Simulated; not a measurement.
# Mg8Si4H2O17 slab, Mg8Si4H2CO18 slab, Mg8Si4H6CO17 slab: relaxing the atoms, part 2 of 3

Aim: for Mg8Si4H2O17 slab, Mg8Si4H2CO18 slab, Mg8Si4H6CO17 slab, 3 runs in a chain (relaxing the atoms).

DFT PBE+D3(BJ), scalar-relativistic, plane waves, PAW. Earlier steps stand in the parts before.

### 3 Relaxing the atoms: Mg8Si4H2CO18 slab

It takes the final geometry of step 2: C, O added.

input.yaml reads:

```yaml
crystal:
  lattice:
    - [4.756, 0.0, 0.0]
    - [0.0, 5.98, 0.0]
    - [0.0, 0.0, 26.647656]
  atoms:
    - { symbol: Mg, position: [0.0, 0.0, 0.404241] }
    - { symbol: Mg, position: [0.5065680296, 0.0068484896, 0.5960572522] }
    - { symbol: Mg, position: [0.0, 0.5, 0.404241] }
    - { symbol: Mg, position: [0.5080246645, 0.4925588231, 0.5958063467] }
    - { symbol: Mg, position: [0.9957488616, 0.2501981901, 0.511017936] }
    - { symbol: Mg, position: [0.4901930367, 0.7500152652, 0.4887968323] }
    - { symbol: Mg, position: [0.0295918218, 0.7550658292, 0.6693447508] }
    - { symbol: Mg, position: [0.5085, 0.25, 0.318977] }
    - { symbol: Si, position: [0.4265, 0.25, 0.440246] }
    - { symbol: Si, position: [0.9254205596, 0.7500996869, 0.5578569993] }
    - { symbol: Si, position: [0.5735, 0.75, 0.368236] }
    - { symbol: Si, position: [0.0825932285, 0.2482364557, 0.6331063395] }
    - { symbol: O, position: [0.7659, 0.25, 0.439327] }
    - { symbol: O, position: [0.2659247988, 0.7497721367, 0.5612279362] }
    - { symbol: O, position: [0.2341, 0.75, 0.369155] }
    - { symbol: O, position: [0.7458735995, 0.2498666164, 0.6280629933] }
    - { symbol: O, position: [0.2328427215, 0.251118345, 0.5759516444] }
    - { symbol: O, position: [0.7216, 0.75, 0.424504] }
    - { symbol: O, position: [0.767731222, 0.7495649941, 0.6148110997] }
    - { symbol: O, position: [0.2784, 0.25, 0.383979] }
    - { symbol: O, position: [0.2775, 0.0331, 0.466714] }
    - { symbol: O, position: [0.7765562998, 0.9687078064, 0.5318907639] }
    - { symbol: O, position: [0.7225, 0.5331, 0.341768] }
    - { symbol: O, position: [0.2204125636, 0.4727602141, 0.6595613098] }
    - { symbol: O, position: [0.7225, 0.9669, 0.341768] }
    - { symbol: O, position: [0.2221514509, 0.0259704428, 0.6590679286] }
    - { symbol: O, position: [0.2775, 0.4669, 0.466714] }
    - { symbol: O, position: [0.7764486081, 0.5317403987, 0.5317684746] }
    - { symbol: O, position: [0.056118694, 0.6306024331, 0.7433951228] }
    - { symbol: H, position: [0.1611997345, 0.5141062532, 0.7231468169] }
    - { symbol: H, position: [0.192846165, 0.700439558, 0.7653783167] }
    - { symbol: C, position: [0.298646868, 1.0008361204, 0.837991063] }
    - { symbol: O, position: [0.298646868, 1.0008361204, 0.8807715612] }
scf:
  occupations: { method: gaussian, width: 0.02 }
output:
  forces: true
hamiltonian:
  xc: pbe
  dispersion: d3bj
kpoints:
  mp_grid: { grid: [4, 3, 1] }
efield:
  axis: 3
  dipole_correction: true
relax:
  f_tol: 0.012
  max_steps: 90
  constraints: [{ sites: [0, 2, 7, 8, 10, 12, 14, 17, 19, 20, 22, 24, 26] }]
```

Started as:

```console
> dft run input.yaml --threads 8 --pin off --max-ram 14336MiB --backend cpu --events-out ev --progress --plain --runs-dir out
```

Log:

```text
Warning: RAYON_NUM_THREADS=8 ignored (pool sized by the plan → 8); use --threads N
Engine: dft, aarch64-unknown-linux-gnu
Pseudopotentials: kind: paw
Pseudopotential: Mg, paw, valence charge 10, recommended cutoff 420 eV (normal), Mg.paw
Pseudopotential: Si, paw, valence charge 4, recommended cutoff 420 eV (normal), Si.paw
Pseudopotential: O, paw, valence charge 6, recommended cutoff 420 eV (normal), O.paw
Pseudopotential: H, paw, valence charge 1, recommended cutoff 420 eV (normal), H.paw
Pseudopotential: C, paw, valence charge 4, recommended cutoff 420 eV (normal), C.paw
Functional definition: PBE
  parameter kappa = 0.804
  parameter beta = 0.06672455060314922
  exchange = pbe_x(kappa = kappa, mu = beta*pi^2/3)
  correlation = pbe_c(beta = beta)
Crystal: 33 atoms, lattice volume = 757.883 Å³
Basis set: ecut = 420 eV, 14745 PW (Γ), exchange–correlation on 64×80×360 points (8 copies of the dense FFT grid, shifted against one another)
Bands: 138, of which v1, the nominal top of the filled ones, is band 105 counted from 1 (104 counted from 0)
Symmetry: 1 space group operations
Space group: P1 (ITA 1), of the structure as read, at distance tolerance 9.1e-5 Å
k-points: 7 of 12 (time reversal used)
Non-local potential: Mg, projectors of the file, l = 0: 3, l = 1: 2, l = 2: 1
Non-local potential: Si, projectors of the file, l = 0: 2, l = 1: 2, l = 2: 2
Non-local potential: O, projectors of the file, l = 0: 2, l = 1: 2, l = 2: 1
Non-local potential: H, projectors of the file, l = 0: 2, l = 1: 1
Non-local potential: C, projectors of the file, l = 0: 2, l = 1: 2, l = 2: 1
PAW form: soft (Blöchl's): semilocal exchange-correlation on the pseudo side does not see the compensation charge
PAW one-centre angular grid: Mg, 110 points (default); XC on 64 Gauss nodes
PAW one-centre angular grid: Si, 110 points (default); XC on 64 Gauss nodes
PAW one-centre angular grid: O, 110 points (default); XC on 64 Gauss nodes
PAW one-centre angular grid: H, 110 points (default); XC on 64 Gauss nodes
PAW one-centre angular grid: C, 110 points (default); XC on 64 Gauss nodes
Initial density: superposition of atomic densities (neutral atoms: chi_scale 0, normalization atom), corrected by the library's trained network
Initial wavefunctions: pseudopotential atomic-orbital guess
Functional: x = pbe(κ = 0.804, μ = 0.2195149727645171), c = pbe(β = 0.06672455060314922)
SCF iter   1: F=—  HF=-28469.131266 eV  |F-HF|=—  |Δ(HF+E_count)|=         —  Δρ=2.72e-3  dr2=2.48e-1  ethr=1.77e-3  p=-0.454 e·Å  D=-1.08e-1 V/Å  ΔV_dip=2.89 eV  dr2_dipole=3.91e-2  V_vac-E_F(+/−)=5.98/3.10 eV  ⟨swp⟩=7.6  Hψ=4309  notcnv=0  defer=92
efield: sawtooth ramp at fractional position 0.0499 (placed from the atoms, in the widest stretch of the axis that holds none; the zero of the levels goes with the place), width 0.1000; the density the first Hamiltonian is built on has a dipole p = -0.454 e·Å; the dipole correction subtracts the counter field D = -1.08e-1 V/Å, which shifts the + side's vacuum level by +2.89 eV against the − side's; the planar-averaged density in the ramp window peaks in size at 1.5e-4 e/Å³
preconditioner: auto → Resta (q_TF=auto, 2.203 Å⁻¹)  ε∞=2.3  [insulator: Δε(μ)=2.011 eV  Ē_g=14.313 eV  σ=0.020 eV  W_gap=1.00  n_scr=144 (ndim 8)  ℏωp=16.3 eV  f_vac=0.530  D(μ)=0.00/eV (n_scr^D=0)  ε∞_Penn≈2.3  vacuum switching on, ρ_ref=1.5e-2 e/Å³]
SCF iter   2: F=—  HF=-28469.036276 eV  |F-HF|=—  |Δ(HF+E_count)|=   9.50e-2  Δρ=2.16e-3  dr2=5.66e-2  ethr=1.18e-4  p=-0.245 e·Å  D=-5.85e-2 V/Å  ΔV_dip=1.56 eV  dr2_dipole=2.73e-3  V_vac-E_F(+/−)=4.47/2.91 eV  ⟨swp⟩=3.0  Hψ=1686  notcnv=0  defer=194
SCF iter   3: F=—  HF=-28469.020931 eV  |F-HF|=—  |Δ(HF+E_count)|=   1.53e-2  Δρ=1.64e-3  dr2=2.30e-2  ethr=2.70e-5  p=-0.178 e·Å  D=-4.25e-2 V/Å  ΔV_dip=1.13 eV  dr2_dipole=1.48e-3  V_vac-E_F(+/−)=3.94/2.81 eV  ⟨swp⟩=3.1  Hψ=1698  notcnv=0  defer=190
SCF iter   4: F=—  HF=-28469.015638 eV  |F-HF|=—  |Δ(HF+E_count)|=   5.29e-3  Δρ=5.28e-4  dr2=1.95e-3  ethr=1.10e-5  p=-0.120 e·Å  D=-2.87e-2 V/Å  ΔV_dip=0.76 eV  dr2_dipole=1.09e-5  V_vac-E_F(+/−)=3.53/2.76 eV  ⟨swp⟩=3.3  Hψ=1350  notcnv=0  defer=190
SCF iter   5: F=—  HF=-28469.015523 eV  |F-HF|=—  |Δ(HF+E_count)|=   1.14e-4  Δρ=2.54e-4  dr2=3.66e-4  ethr=9.28e-7  p=-0.117 e·Å  D=-2.79e-2 V/Å  ΔV_dip=0.74 eV  dr2_dipole=7.58e-10  V_vac-E_F(+/−)=3.49/2.75 eV  ⟨swp⟩=2.0  Hψ=1662  notcnv=0  defer=193
SCF iter   6: F=—  HF=-28469.015506 eV  |F-HF|=—  |Δ(HF+E_count)|=   1.79e-5  Δρ=4.87e-5  dr2=1.25e-5  ethr=1.74e-7  p=-0.116 e·Å  D=-2.76e-2 V/Å  ΔV_dip=0.74 eV  dr2_dipole=7.77e-8  V_vac-E_F(+/−)=3.48/2.74 eV  ⟨swp⟩=2.0  Hψ=1314  notcnv=0  defer=193
SCF iter   7: F=-28469.015510 eV  HF=-28469.015511 eV  |F-HF|=1.25e-6  |Δ(HF+E_count)|=   5.83e-6  Δρ=2.46e-5  dr2=3.28e-6  ethr=1.71e-9  p=-0.116 e·Å  D=-2.77e-2 V/Å  ΔV_dip=0.74 eV  dr2_dipole=1.38e-8  V_vac-E_F(+/−)=3.48/2.74 eV  ⟨swp⟩=5.0  Hψ=3245  notcnv=0
WARN: efield: at this solve's end the planar-averaged density reaches 1.64e-5 e/Å³ inside the ramp window [0.0123, 0.1874] (bound 1e-5 e/Å³); the window's nearer edge stands 3.51 Å from this solve's nearest atom along the axis. Its work functions, free energy, forces, stress, dipole, levels and responses can be off, and this figure does not tell by how much. A short vacuum, a low `basis.ecutwfc` or `basis.ecutrho_ratio` and negative occupations (`scf.occupations.method`) can put density there. See the manual's quickstart, § The vacuum guard
SCF 1 converged in 7 iterations: F = -28469.015510 eV  dr2 = 3.28e-6
relax step   1: F+E_penalty+E_count = -28469.01551013 eV  Δ(F+E_penalty+E_count) = +0.000e0 eV  max|allowed force component| = 5.726e-1 eV/Å  Δτ_max = 0.0000 Å  (7 SCF iters, dr2 threshold 3.60e-6 eV, accepted)
[... from here on, the SCF cycles and remarks between the steps are left out, and one step in 2 is shown ...]
relax step   2: F+E_penalty+E_count = -28468.96616842 eV  Δ(F+E_penalty+E_count) = +4.934e-2 eV  max|allowed force component| = 3.921e0 eV/Å  Δτ_max = 0.1950 Å  (6 SCF iters, dr2 threshold 2.05e-5 eV, rejected (line search))
relax step   4: F+E_penalty+E_count = -28469.04507404 eV  Δ(F+E_penalty+E_count) = -1.566e-2 eV  max|allowed force component| = 1.234e0 eV/Å  Δτ_max = 0.0976 Å  (5 SCF iters, dr2 threshold 7.99e-5 eV, accepted)
relax step   6: F+E_penalty+E_count = -28469.05689226 eV  Δ(F+E_penalty+E_count) = -1.182e-2 eV  max|allowed force component| = 9.353e-1 eV/Å  Δτ_max = 0.0718 Å  (8 SCF iters, accepted)
relax step   8: F+E_penalty+E_count = -28469.08053116 eV  Δ(F+E_penalty+E_count) = -1.080e-2 eV  max|allowed force component| = 3.804e-1 eV/Å  Δτ_max = 0.1076 Å  (5 SCF iters, dr2 threshold 8.32e-5 eV, accepted)
relax step  10: F+E_penalty+E_count = -28469.09691385 eV  Δ(F+E_penalty+E_count) = -7.097e-3 eV  max|allowed force component| = 2.027e-1 eV/Å  Δτ_max = 0.2000 Å  (7 SCF iters, dr2 threshold 2.33e-6 eV, accepted)
relax step  12: F+E_penalty+E_count = -28469.10758975 eV  Δ(F+E_penalty+E_count) = -9.844e-3 eV  max|allowed force component| = 7.571e-1 eV/Å  Δτ_max = 0.1956 Å  (5 SCF iters, dr2 threshold 1.00e-4 eV, accepted)
relax step  14: F+E_penalty+E_count = -28469.12075579 eV  Δ(F+E_penalty+E_count) = -6.994e-7 eV  max|allowed force component| = 5.998e-2 eV/Å  Δτ_max = 0.0000 Å  (4 SCF iters, accepted)
relax step  16: F+E_penalty+E_count = -28469.13799807 eV  Δ(F+E_penalty+E_count) = -8.495e-3 eV  max|allowed force component| = 4.868e-1 eV/Å  Δτ_max = 0.1920 Å  (5 SCF iters, dr2 threshold 5.90e-5 eV, accepted)
relax step  18: F+E_penalty+E_count = -28469.16137561 eV  Δ(F+E_penalty+E_count) = -1.297e-2 eV  max|allowed force component| = 1.739e-1 eV/Å  Δτ_max = 0.1925 Å  (6 SCF iters, dr2 threshold 5.66e-5 eV, accepted)
relax step  20: F+E_penalty+E_count = -28469.18433007 eV  Δ(F+E_penalty+E_count) = -1.121e-2 eV  max|allowed force component| = 2.938e-1 eV/Å  Δτ_max = 0.1994 Å  (6 SCF iters, dr2 threshold 9.66e-6 eV, accepted)
relax step  22: F+E_penalty+E_count = -28469.20895373 eV  Δ(F+E_penalty+E_count) = -1.191e-2 eV  max|allowed force component| = 3.323e-1 eV/Å  Δτ_max = 0.1921 Å  (6 SCF iters, dr2 threshold 2.47e-5 eV, accepted)
relax step  24: F+E_penalty+E_count = -28469.23617934 eV  Δ(F+E_penalty+E_count) = -1.261e-2 eV  max|allowed force component| = 2.070e-1 eV/Å  Δτ_max = 0.1905 Å  (8 SCF iters, dr2 threshold 2.11e-7 eV, accepted)
relax step  26: F+E_penalty+E_count = -28469.26613915 eV  Δ(F+E_penalty+E_count) = -1.814e-2 eV  max|allowed force component| = 2.106e-1 eV/Å  Δτ_max = 0.1996 Å  (5 SCF iters, dr2 threshold 1.00e-4 eV, accepted)
relax step  28: F+E_penalty+E_count = -28469.29377579 eV  Δ(F+E_penalty+E_count) = -1.198e-2 eV  max|allowed force component| = 2.674e-1 eV/Å  Δτ_max = 0.1919 Å  (7 SCF iters, dr2 threshold 1.81e-6 eV, accepted)
relax step  30: F+E_penalty+E_count = -28469.30806287 eV  Δ(F+E_penalty+E_count) = -5.357e-3 eV  max|allowed force component| = 2.487e-1 eV/Å  Δτ_max = 0.2000 Å  (6 SCF iters, dr2 threshold 5.97e-5 eV, accepted)
relax step  32: F+E_penalty+E_count = -28469.31296973 eV  Δ(F+E_penalty+E_count) = -9.186e-4 eV  max|allowed force component| = 5.049e-1 eV/Å  Δτ_max = 0.1051 Å  (6 SCF iters, dr2 threshold 2.04e-6 eV, accepted)
relax step  34: F+E_penalty+E_count = -28469.31832112 eV  Δ(F+E_penalty+E_count) = -1.812e-3 eV  max|allowed force component| = 1.622e-1 eV/Å  Δτ_max = 0.0584 Å  (5 SCF iters, dr2 threshold 2.13e-5 eV, accepted)
relax step  36: F+E_penalty+E_count = -28469.32066518 eV  Δ(F+E_penalty+E_count) = -7.982e-4 eV  max|allowed force component| = 9.268e-2 eV/Å  Δτ_max = 0.0579 Å  (6 SCF iters, dr2 threshold 3.66e-6 eV, accepted)
relax step  38: F+E_penalty+E_count = -28469.32227569 eV  Δ(F+E_penalty+E_count) = -9.293e-4 eV  max|allowed force component| = 1.855e-1 eV/Å  Δτ_max = 0.1092 Å  (6 SCF iters, dr2 threshold 6.42e-6 eV, accepted)
relax step  40: F+E_penalty+E_count = -28469.32026844 eV  Δ(F+E_penalty+E_count) = +3.474e-3 eV  max|allowed force component| = 5.364e-1 eV/Å  Δτ_max = 0.1947 Å  (7 SCF iters, dr2 threshold 5.87e-6 eV, rejected (line search))
relax step  42: F+E_penalty+E_count = -28469.32659133 eV  Δ(F+E_penalty+E_count) = -2.378e-3 eV  max|allowed force component| = 1.518e-1 eV/Å  Δτ_max = 0.0977 Å  (5 SCF iters, dr2 threshold 3.61e-5 eV, accepted)
relax step  44: F+E_penalty+E_count = -28469.32796573 eV  Δ(F+E_penalty+E_count) = -8.956e-4 eV  max|allowed force component| = 1.970e-1 eV/Å  Δτ_max = 0.0263 Å  (5 SCF iters, dr2 threshold 1.04e-5 eV, accepted)
relax step  46: F+E_penalty+E_count = -28469.32958323 eV  Δ(F+E_penalty+E_count) = -8.891e-4 eV  max|allowed force component| = 5.140e-2 eV/Å  Δτ_max = 0.0642 Å  (5 SCF iters, dr2 threshold 6.71e-6 eV, accepted)
relax step  48: F+E_penalty+E_count = -28469.33032183 eV  Δ(F+E_penalty+E_count) = -7.386e-4 eV  max|allowed force component| = 5.640e-2 eV/Å  Δτ_max = 0.0774 Å  (8 SCF iters, accepted)
relax step  50: F+E_penalty+E_count = -28469.33077857 eV  Δ(F+E_penalty+E_count) = -2.331e-4 eV  max|allowed force component| = 6.898e-2 eV/Å  Δτ_max = 0.0210 Å  (4 SCF iters, dr2 threshold 1.91e-5 eV, accepted)
relax step  52: F+E_penalty+E_count = -28469.33094543 eV  Δ(F+E_penalty+E_count) = -1.881e-5 eV  max|allowed force component| = 3.211e-2 eV/Å  Δτ_max = 0.0146 Å  (6 SCF iters, dr2 threshold 1.68e-7 eV, accepted)
relax step  54: F+E_penalty+E_count = -28469.33100160 eV  Δ(F+E_penalty+E_count) = -2.886e-8 eV  max|allowed force component| = 7.195e-3 eV/Å  Δτ_max = 0.0000 Å  (2 SCF iters, accepted)
NSCF: frozen V_eff on 7 k-points
[... 1 line left out ...]
SCF converged after 2 iterations
Free energy (F): -28469.331002 eV
Harris-Foulkes:  -28469.331002 eV  (|F-HF|=3.16e-8)
Internal energy: -28469.331002 eV  (E = F + TS)
E sigma→0 (E₀):  -28469.331002 eV
Fermi energy:    1.161402 eV
Dipole field:    D = -0.022180 V/Å  (p = -0.092898 e·Å, saw-weighted, corrected)
Work function:   Φ+ = 3.3318 eV   Φ− = 2.7407 eV
Levels:          The Fermi level and band energies are counted from a zero that moves with the ramp; work functions are not
--- Per-component energies (eV) ---
  E_band       = -3992.192162
  E_kinetic    = 4108.240436
  E_local      = -220803.485721  (includes V_loc(G=0)·N_el)
  E_nonlocal   = 1754.864936
  E_hartree    = 107068.137621
  E_xc         = -1867.370060
  E_vxc        = -2290.443282  (∫ρ·V_xc dr)
  E_paw        = -7342.421571  (= ΣΔE_a)
  E_vpaw       = -889.286328  (= ΣTr[D̂ρ^β])
  E_aug_tail   = 0.042711  (compensation charges beyond the density's cutoff)
  E_efield     = 0.001030  (sawtooth field / dipole correction)
  E_vefield    = -8.421609  (∫n·V_field dr)
  E_ewald      = 88618.057529
  E_disp       = -5.397913  (pairwise vdW)
  E_smearing   = -0.000000  (= −TS)
  E_closure    = 0.000000  (closes the sum)
  Σ components = -28469.331002   (vs F -28469.331002, Δ=0.00e0)
--- Forces (eV/Å), atoms counted from 1 ---
  atom   1  Mg     0.01888170    -0.52470420    -0.21629214
  atom   2  Mg     0.00059503     0.00055894    -0.00039219
  atom   3  Mg     0.01867494     0.52464732    -0.21897172
  atom   4  Mg    -0.00015065    -0.00013309     0.00100598
  atom   5  Mg     0.00013850     0.00009362    -0.00014868
  atom   6  Mg    -0.00016479    -0.00016489    -0.00003467
  atom   7  Mg    -0.00028049    -0.00008133     0.00008712
  atom   8  Mg     1.14036910     0.00005362     3.27075863
  atom   9  Si     0.41801297    -0.00397362     0.39402744
  atom  10  Si    -0.00002755    -0.00102601     0.00068857
  atom  11  Si    -0.45551503    -0.00010541    -0.64258433
  atom  12  Si    -0.00127519     0.00011028    -0.00121714
  atom  13  O      0.36603997     0.00327341    -0.05110870
  atom  14  O     -0.00035101     0.00029469     0.00010517
  atom  15  O      0.24044897    -0.00012400     0.41424351
  atom  16  O      0.00018175     0.00050667    -0.00157504
  atom  17  O      0.00001051    -0.00010502     0.00017760
  atom  18  O      0.38988580    -0.00180730     0.33209223
  atom  19  O      0.00043456    -0.00031065    -0.00051766
  atom  20  O     -0.36168436     0.00054217    -1.39533841
  atom  21  O     -0.20291958    -0.20152609     0.15259006
  atom  22  O     -0.00069860     0.00080345    -0.00022933
  atom  23  O     -0.68293430    -2.08535959    -1.09668886
  atom  24  O      0.00140613     0.00022532    -0.00029991
  atom  25  O     -0.68292991     2.08524725    -1.09636186
  atom  26  O     -0.00006780    -0.00204894     0.00191323
  atom  27  O     -0.20657490     0.20350125     0.15404049
  atom  28  O      0.00041576    -0.00040607     0.00020181
  atom  29  O     -0.00209790     0.00386579    -0.00151018
  atom  30  H      0.00125899    -0.00140580     0.00108924
  atom  31  H      0.00037072    -0.00149235     0.00059490
  atom  32  C      0.00647070     0.00719484    -0.00438346
  atom  33  O     -0.00582501    -0.00608017     0.00400374
  max |Σ_I F_I| component: 9.90e-5 eV/Å
--- Band table (eV; the first three rows and the last of 7) ---
[... 4 lines left out ...]
--- Relaxed structure (54 steps of the walk, 50 accepted, 0 SCFs on fresh bases) ---
  F+E_penalty+E_count = -28469.33100160 eV   max|allowed force component| = 7.195e-3 eV/Å
  atoms:
    - { symbol: Mg, position: [0.0, 0.0, 0.4042410000000001] }
    - { symbol: Mg, position: [0.5076636081575293, 0.007648295352658418, 0.595654513871603] }
    - { symbol: Mg, position: [0.0, 0.5, 0.4042410000000001] }
    - { symbol: Mg, position: [0.5070786235438056, 0.49325361118350725, 0.5962224593076104] }
    - { symbol: Mg, position: [0.99587586775021, 0.25007422115262157, 0.5110489710121914] }
    - { symbol: Mg, position: [0.4901014444848664, 0.74990273670933, 0.4887545120395207] }
    - { symbol: Mg, position: [0.03212375513770734, 0.7499145349809899, 0.6687679229683153] }
    - { symbol: Mg, position: [0.5085, 0.25, 0.31897700000000007] }
    - { symbol: Si, position: [0.42649999999999993, 0.25, 0.440246] }
    - { symbol: Si, position: [0.9251684235215771, 0.7500260310765191, 0.5577347811253295] }
    - { symbol: Si, position: [0.5735, 0.75, 0.36823600000000006] }
    - { symbol: Si, position: [0.08316655792258919, 0.2512885877363451, 0.6333624777698847] }
    - { symbol: O, position: [0.7659, 0.25, 0.439327] }
    - { symbol: O, position: [0.26571564533430536, 0.7502765288803194, 0.5612169617589552] }
    - { symbol: O, position: [0.2341, 0.75, 0.36915500000000007] }
    - { symbol: O, position: [0.746221749855568, 0.24940380484850433, 0.6282460995634103] }
    - { symbol: O, position: [0.23272143805994, 0.2498920124216511, 0.5760907912677183] }
    - { symbol: O, position: [0.7216, 0.75, 0.424504] }
    - { symbol: O, position: [0.7676479295052644, 0.7507869637022956, 0.6146429013234738] }
    - { symbol: O, position: [0.2784, 0.25, 0.38397900000000007] }
    - { symbol: O, position: [0.2775, 0.0331, 0.4667140000000001] }
    - { symbol: O, position: [0.776449855471961, 0.9684672607527554, 0.5316355345382096] }
    - { symbol: O, position: [0.7225, 0.5331, 0.341768] }
    - { symbol: O, position: [0.2210375131315739, 0.4742705732631215, 0.6594351865279959] }
    - { symbol: O, position: [0.7225, 0.9669000000000001, 0.341768] }
    - { symbol: O, position: [0.22275700566842893, 0.02721646015088968, 0.6596482057244434] }
    - { symbol: O, position: [0.2775, 0.4669, 0.4667140000000001] }
    - { symbol: O, position: [0.7762958307965837, 0.5313056953233165, 0.5318253858965528] }
    - { symbol: O, position: [-0.009140161292431524, 0.7650056131159065, 0.7466460059267923] }
    - { symbol: H, position: [0.06646835255076801, 0.6257133145432466, 0.7597091921280622] }
    - { symbol: H, position: [0.1329909286991217, 0.8820618310957711, 0.7540961864120173] }
    - { symbol: C, position: [0.4207967203824796, 1.1162120436779954, 0.749058877092944] }
    - { symbol: O, position: [0.5943066678648202, 1.2458285852298545, 0.7454290694255921] }
```

Run time: 11 min. Hardware: 8 threads of Arm Neoverse N1, shared host; peak memory 3.5 GiB.

The steps of the relaxation:

```csv
step,energy from step 1 (eV/cell),largest force component (eV/Å)
1,0.0000,0.5726
2,0.0493,3.9211
3,-0.0139,1.1308
4,-0.0296,1.2340
5,-0.0153,2.5773
6,-0.0414,0.9353
7,-0.0542,0.5194
8,-0.0650,0.3804
9,-0.0743,0.1354
10,-0.0814,0.2027
11,-0.0822,0.9381
12,-0.0921,0.7571
13,-0.1052,0.0600
14,-0.1052,0.0600
15,-0.1140,0.2430
16,-0.1225,0.4868
17,-0.1329,0.3404
18,-0.1459,0.1739
19,-0.1576,0.1923
20,-0.1688,0.2938
21,-0.1815,0.2148
22,-0.1934,0.3323
23,-0.2081,0.0581
24,-0.2207,0.2070
25,-0.2325,0.3568
26,-0.2506,0.2106
27,-0.2663,0.0946
28,-0.2783,0.2674
29,-0.2872,0.2556
30,-0.2926,0.2487
31,-0.2965,0.1060
32,-0.2975,0.5049
33,-0.3010,0.2715
34,-0.3028,0.1622
35,-0.3044,0.1013
36,-0.3052,0.0927
37,-0.3058,0.0876
38,-0.3068,0.1855
39,-0.3082,0.1192
40,-0.3048,0.5364
41,-0.3087,0.2957
42,-0.3111,0.1518
43,-0.3116,0.1984
44,-0.3125,0.1970
45,-0.3132,0.1271
46,-0.3141,0.0514
47,-0.3132,0.3829
48,-0.3148,0.0564
49,-0.3150,0.1381
50,-0.3153,0.0690
51,-0.3154,0.0299
52,-0.3154,0.0321
53,-0.3155,0.0072
54,-0.3155,0.0072
```

Step 1 is the start. Steps 2, 5, 40, 47 were tried and not accepted.

[end of part 2 of 3]
